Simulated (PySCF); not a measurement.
# BeSe: the SCF solver's settings

Aim: find out which solver settings change the answer for BeSe.

Computed with PySCF 2.14.0. Level: each script names its method and basis.

2 further runs of the same task are left out: 2 that didn't finish.

### 1 Where the work starts

BeSe: 2 atoms, charge 0, spin multiplicity 1.

Bond lengths: Be1–Se2 1.930 Å.

### 2 The base run

Input file input.py:

```python
from pyscf import gto, scf

mol = gto.M(
    atom='Be 0 0 0; Se 0 0 1.93',
    basis='ano-rcc-vdzp',
    charge=0,
    spin=0,
    verbose=4,
)
mf = scf.RHF(mol)
mf = mf.sfx2c1e()
mf.kernel()
mf.dip_moment()
print('orbital energies (hartree):', mf.mo_energy[..., max(0, mol.nelec[1]-3):mol.nelec[0]+3].round(4))
```

On the command line:

```
$ python input.py
```

Its log is not repeated here.

Base result: E(SCF) = -2442.700665 Eh, 9 cycles, μ = 5.98 D.

The bond length is a typed value, not an optimised one.

### 3 Initial guess 1e

Variant 1 changes initial guess: minao → 1e.

Edit input.py of step 2 so:

```diff
@@ -11,2 +11,3 @@
 mf = mf.sfx2c1e()
+mf.init_guess = '1e'
 mf.kernel()
```

On the command line:

```
$ python input.py
```

Log, cut to the lines that bear on the results:

```text
[lines on the frontier levels of each cycle are left out]
PySCF version 2.14.0

[INPUT] verbose = 4
[INPUT] num. atoms = 2
[INPUT] num. electrons = 38
[INPUT] charge = 0
[INPUT] spin (= nelec alpha-beta = 2S) = 0
[INPUT] symmetry False subgroup None
[INPUT] Mole.unit = angstrom
[INPUT] Symbol           X                Y                Z      unit          X                Y                Z       unit  Magmom
[INPUT]  1 Be     0.000000000000   0.000000000000   0.000000000000 AA    0.000000000000   0.000000000000   0.000000000000 Bohr   0.0
[INPUT]  2 Se     0.000000000000   0.000000000000   1.930000000000 AA    0.000000000000   0.000000000000   3.647171420411 Bohr   0.0

nuclear repulsion = 37.2891713394404
number of shells = 6
number of NR pGTOs = 187
number of NR cGTOs = 41
basis = ano-rcc-vdzp
ecp = {}

******** <class 'pyscf.x2c.sfx2c1e.sfX2C1eRHF'> ********
method = sfX2C1eRHF
initial guess = 1e
damping factor = 0
level_shift factor = 0
DIIS = <class 'pyscf.scf.diis.CDIIS'>
diis_start_cycle = 1
diis_space = 8
diis_damp = 0
SCF conv_tol = 1e-09
SCF conv_tol_grad = None
SCF max_cycles = 50
direct_scf = True
direct_scf_tol = 1e-13

******** <class 'pyscf.x2c.sfx2c1e.SpinFreeX2CHelper'> ********
approx = 1e
xuncontract = 1
Set gradient conv threshold to 3.16228e-05
Initial guess from hcore.
init E= -2423.13553127812
cycle= 1 E= -2430.69386877903  delta_E= -7.56  |g|= 5.89  |ddm|= 20.2
cycle= 2 E= -2439.92280035102  delta_E= -9.23  |g|=  2.4  |ddm|= 7.36
cycle= 3 E= -2442.52189282711  delta_E= -2.6  |g|= 0.695  |ddm|= 3.91
cycle= 4 E= -2442.69316097507  delta_E= -0.171  |g|= 0.117  |ddm|= 1.17
cycle= 5 E= -2442.70010890251  delta_E= -0.00695  |g|= 0.0247  |ddm|= 0.163
cycle= 6 E= -2442.70056230019  delta_E= -0.000453  |g|= 0.0107  |ddm|= 0.0652
cycle= 7 E= -2442.70064461047  delta_E= -8.23e-05  |g|= 0.00282  |ddm|= 0.0229
cycle= 8 E= -2442.70065671454  delta_E= -1.21e-05  |g|= 0.00172  |ddm|= 0.00891
cycle= 9 E= -2442.70066491192  delta_E= -8.2e-06  |g|= 0.000512  |ddm|= 0.0132
cycle= 10 E= -2442.70066540836  delta_E= -4.96e-07  |g|= 5.65e-05  |ddm|= 0.00405
cycle= 11 E= -2442.7006654119  delta_E= -3.54e-09  |g|= 1.61e-05  |ddm|= 0.000264
cycle= 12 E= -2442.70066541211  delta_E= -2.1e-10  |g|= 2.29e-06  |ddm|= 7.28e-05
Extra cycle  E= -2442.70066541211  delta_E= -2.73e-12  |g|= 8.67e-07  |ddm|= 4.95e-06
converged SCF energy = -2442.70066541211
Dipole moment(X, Y, Z, Debye): -0.00000,  0.00000, -5.98296
orbital energies (hartree): [-0.403  -0.3163 -0.3163 -0.0539  0.0863  0.0863]
```

Run time: 2.8 s. Hardware: 1 thread, shared host.

Result: E(SCF) = -2442.700665 Eh (no change), 12 cycles, μ = 5.98 D.

### 4 Initial guess hcore

Variant 2 changes initial guess: minao → hcore.

Edit input.py of step 2 so:

```diff
@@ -11,2 +11,3 @@
 mf = mf.sfx2c1e()
+mf.init_guess = 'hcore'
 mf.kernel()
```

On the command line:

```
$ python input.py
```

Log, cut to the lines that bear on the results:

```text
[lines on the frontier levels of each cycle are left out]
[... 22 set-up lines left out, the same as in an earlier log ...]
initial guess = hcore
[... 18 set-up lines left out, the same as in an earlier log ...]
init E= -2423.13553127812
cycle= 1 E= -2430.69386877903  delta_E= -7.56  |g|= 5.89  |ddm|= 20.2
cycle= 2 E= -2439.92280035102  delta_E= -9.23  |g|=  2.4  |ddm|= 7.36
cycle= 3 E= -2442.52189282711  delta_E= -2.6  |g|= 0.695  |ddm|= 3.91
cycle= 4 E= -2442.69316097507  delta_E= -0.171  |g|= 0.117  |ddm|= 1.17
cycle= 5 E= -2442.70010890251  delta_E= -0.00695  |g|= 0.0247  |ddm|= 0.163
cycle= 6 E= -2442.70056230019  delta_E= -0.000453  |g|= 0.0107  |ddm|= 0.0652
cycle= 7 E= -2442.70064461047  delta_E= -8.23e-05  |g|= 0.00282  |ddm|= 0.0229
cycle= 8 E= -2442.70065671454  delta_E= -1.21e-05  |g|= 0.00172  |ddm|= 0.00891
cycle= 9 E= -2442.70066491192  delta_E= -8.2e-06  |g|= 0.000512  |ddm|= 0.0132
cycle= 10 E= -2442.70066540836  delta_E= -4.96e-07  |g|= 5.65e-05  |ddm|= 0.00405
cycle= 11 E= -2442.7006654119  delta_E= -3.54e-09  |g|= 1.61e-05  |ddm|= 0.000264
cycle= 12 E= -2442.70066541211  delta_E= -2.1e-10  |g|= 2.29e-06  |ddm|= 7.28e-05
Extra cycle  E= -2442.70066541211  delta_E= -2.73e-12  |g|= 8.67e-07  |ddm|= 4.95e-06
converged SCF energy = -2442.70066541211
Dipole moment(X, Y, Z, Debye): -0.00000,  0.00000, -5.98296
orbital energies (hartree): [-0.403  -0.3163 -0.3163 -0.0539  0.0863  0.0863]
```

Wall time 2.8 s (1 thread, shared host).

Result: E(SCF) = -2442.700665 Eh (no change), 12 cycles, μ = 5.98 D.

### 5 DIIS space 20

Variant 3 changes DIIS space: default → 20.

Edit input.py of step 2 so:

```diff
@@ -11,2 +11,3 @@
 mf = mf.sfx2c1e()
+mf.diis_space = 20
 mf.kernel()
```

On the command line:

```
$ python input.py
```

Log, cut to the lines that bear on the results:

```text
[lines on the frontier levels of each cycle are left out]
[... 22 set-up lines left out, the same as in an earlier log ...]
initial guess = minao
[... 4 set-up lines left out, the same as in an earlier log ...]
diis_space = 20
[... 11 set-up lines left out, the same as in an earlier log ...]
Initial guess from minao.
init E= -2442.87912228116
cycle= 1 E= -2442.64621127324  delta_E= 0.233  |g|= 0.291  |ddm|=  2.1
cycle= 2 E= -2442.67784898978  delta_E= -0.0316  |g|= 0.224  |ddm|= 0.976
cycle= 3 E= -2442.69798514838  delta_E= -0.0201  |g|= 0.0311  |ddm|= 0.349
cycle= 4 E= -2442.6996825978  delta_E= -0.0017  |g|= 0.0173  |ddm|= 0.12
cycle= 5 E= -2442.7004984616  delta_E= -0.000816  |g|= 0.00739  |ddm|= 0.112
cycle= 6 E= -2442.7006636545  delta_E= -0.000165  |g|= 0.00107  |ddm|= 0.0721
cycle= 7 E= -2442.70066538956  delta_E= -1.74e-06  |g|= 0.000212  |ddm|= 0.00706
cycle= 8 E= -2442.70066541159  delta_E= -2.2e-08  |g|= 1.71e-05  |ddm|= 0.000341
cycle= 9 E= -2442.7006654121  delta_E= -5.09e-10  |g|= 4.55e-06  |ddm|= 0.000114
Extra cycle  E= -2442.70066541211  delta_E= -1.23e-11  |g|= 2.16e-06  |ddm|= 1.4e-05
converged SCF energy = -2442.70066541211
Dipole moment(X, Y, Z, Debye): -0.00000,  0.00000, -5.98297
orbital energies (hartree): [-0.403  -0.3163 -0.3163 -0.0539  0.0863  0.0863]
```

It took 2.8 s on 1 thread, shared host.

Result: E(SCF) = -2442.700665 Eh (no change), 9 cycles, μ = 5.98 D.

### 6 Second-order solver on

Variant 4 changes second-order solver: off → on.

Edit input.py of step 2 so:

```diff
@@ -11,2 +11,3 @@
 mf = mf.sfx2c1e()
+mf = mf.newton()
 mf.kernel()
```

On the command line:

```
$ python input.py
```

Log:

```text
[... 20 set-up lines left out, the same as in an earlier log ...]
******** <class 'pyscf.soscf.newton_ah.SecondOrdersfX2C1eRHF'> ********
method = SecondOrdersfX2C1eRHF
[... 16 set-up lines left out, the same as in an earlier log ...]
******** <class 'pyscf.x2c.sfx2c1e.sfX2C1eRHF'> Newton solver flags ********
SCF tol = 1e-09
conv_tol_grad = None
max. SCF cycles = 50
[... 2 set-up lines left out, the same as in an earlier log ...]
max_cycle_inner = 12
max_stepsize = 0.05
ah_start_tol = 1e+09
ah_level_shift = 0
ah_conv_tol = 1e-12
ah_lindep = 1e-14
ah_start_cycle = 1
ah_max_cycle = 40
ah_grad_trust_region = 2.5
kf_interval = 4
kf_trust_region = 5
canonicalization = True
Set conv_tol_grad to 3.16228e-05
[... 1 set-up line left out, the same as in an earlier log ...]
Initial guess E= -2442.64621127324  |g|= 0.290903
macro= 0  E= -2442.69759539211  delta_E= -0.0513841  |g|= 0.290903  2 KF 7 JK
macro= 1  E= -2442.70066493595  delta_E= -0.00306954  |g|= 0.0149387  3 KF 9 JK
macro= 2  E= -2442.70066541211  delta_E= -4.76156e-07  |g|= 0.000147332  2 KF 9 JK
macro= 3  E= -2442.70066541211  delta_E= 0  |g|= 2.00429e-06  1 KF 2 JK
Canonicalize SCF orbitals
macro X = 4  E=-2442.70066541211  |g|= 2.00429e-06  total 9 KF 32 JK
converged SCF energy = -2442.70066541211
Dipole moment(X, Y, Z, Debye): -0.00000,  0.00000, -5.98295
orbital energies (hartree): [-0.403  -0.3163 -0.3163 -0.0539  0.0863  0.0863]
```

Wall time 2.9 s (1 thread, shared host).

This run: E(SCF) = -2442.700665 Eh (no change), 4 macro-iterations, μ = 5.98 D.

### 7 Side by side

```tsv
run	E(SCF) (hartree)	from base (eV)	cycles	gap (eV)	SCF dipole (D)
base	-2442.700665	0	9	7.14	5.98
initial guess 1e	-2442.700665	0.0000	12	7.14	5.98
initial guess hcore	-2442.700665	0.0000	12	7.14	5.98
DIIS space 20	-2442.700665	0.0000	9	7.14	5.98
second-order solver on	-2442.700665	0.0000	4 macro	7.14	5.98
```

Wall time on 1 thread, shared host, start-up included: base 2.8 s; initial guess 1e 2.8 s; initial guess hcore 2.8 s; DIIS space 20 2.8 s; second-order solver on 2.9 s.

Distance from each run's final energy (log10 hartree) by cycle:

```tsv
run	cycle 1	cycle 2	cycle 3	cycle 5	cycle 8	cycle 12
base	-1.3	-1.6	-2.6	-3.8	-9.3	done
initial guess 1e	1.1	0.4	-0.7	-3.3	-5.1	< -11
initial guess hcore	1.1	0.4	-0.7	-3.3	-5.1	< -11
DIIS space 20	-1.3	-1.6	-2.6	-3.8	-9.3	done
second-order solver on	-2.5	-6.3	< -11	done	done	done
```

In words: The SCF energy stays the same, to the digits that matter, with initial guess 1e or initial guess hcore or DIIS space 20 or second-order solver on. The base needs 9 cycles and the run with initial guess 1e needs 12. The cycles with DIIS space 20 repeat those of the base digit for digit, so the setting never acted.
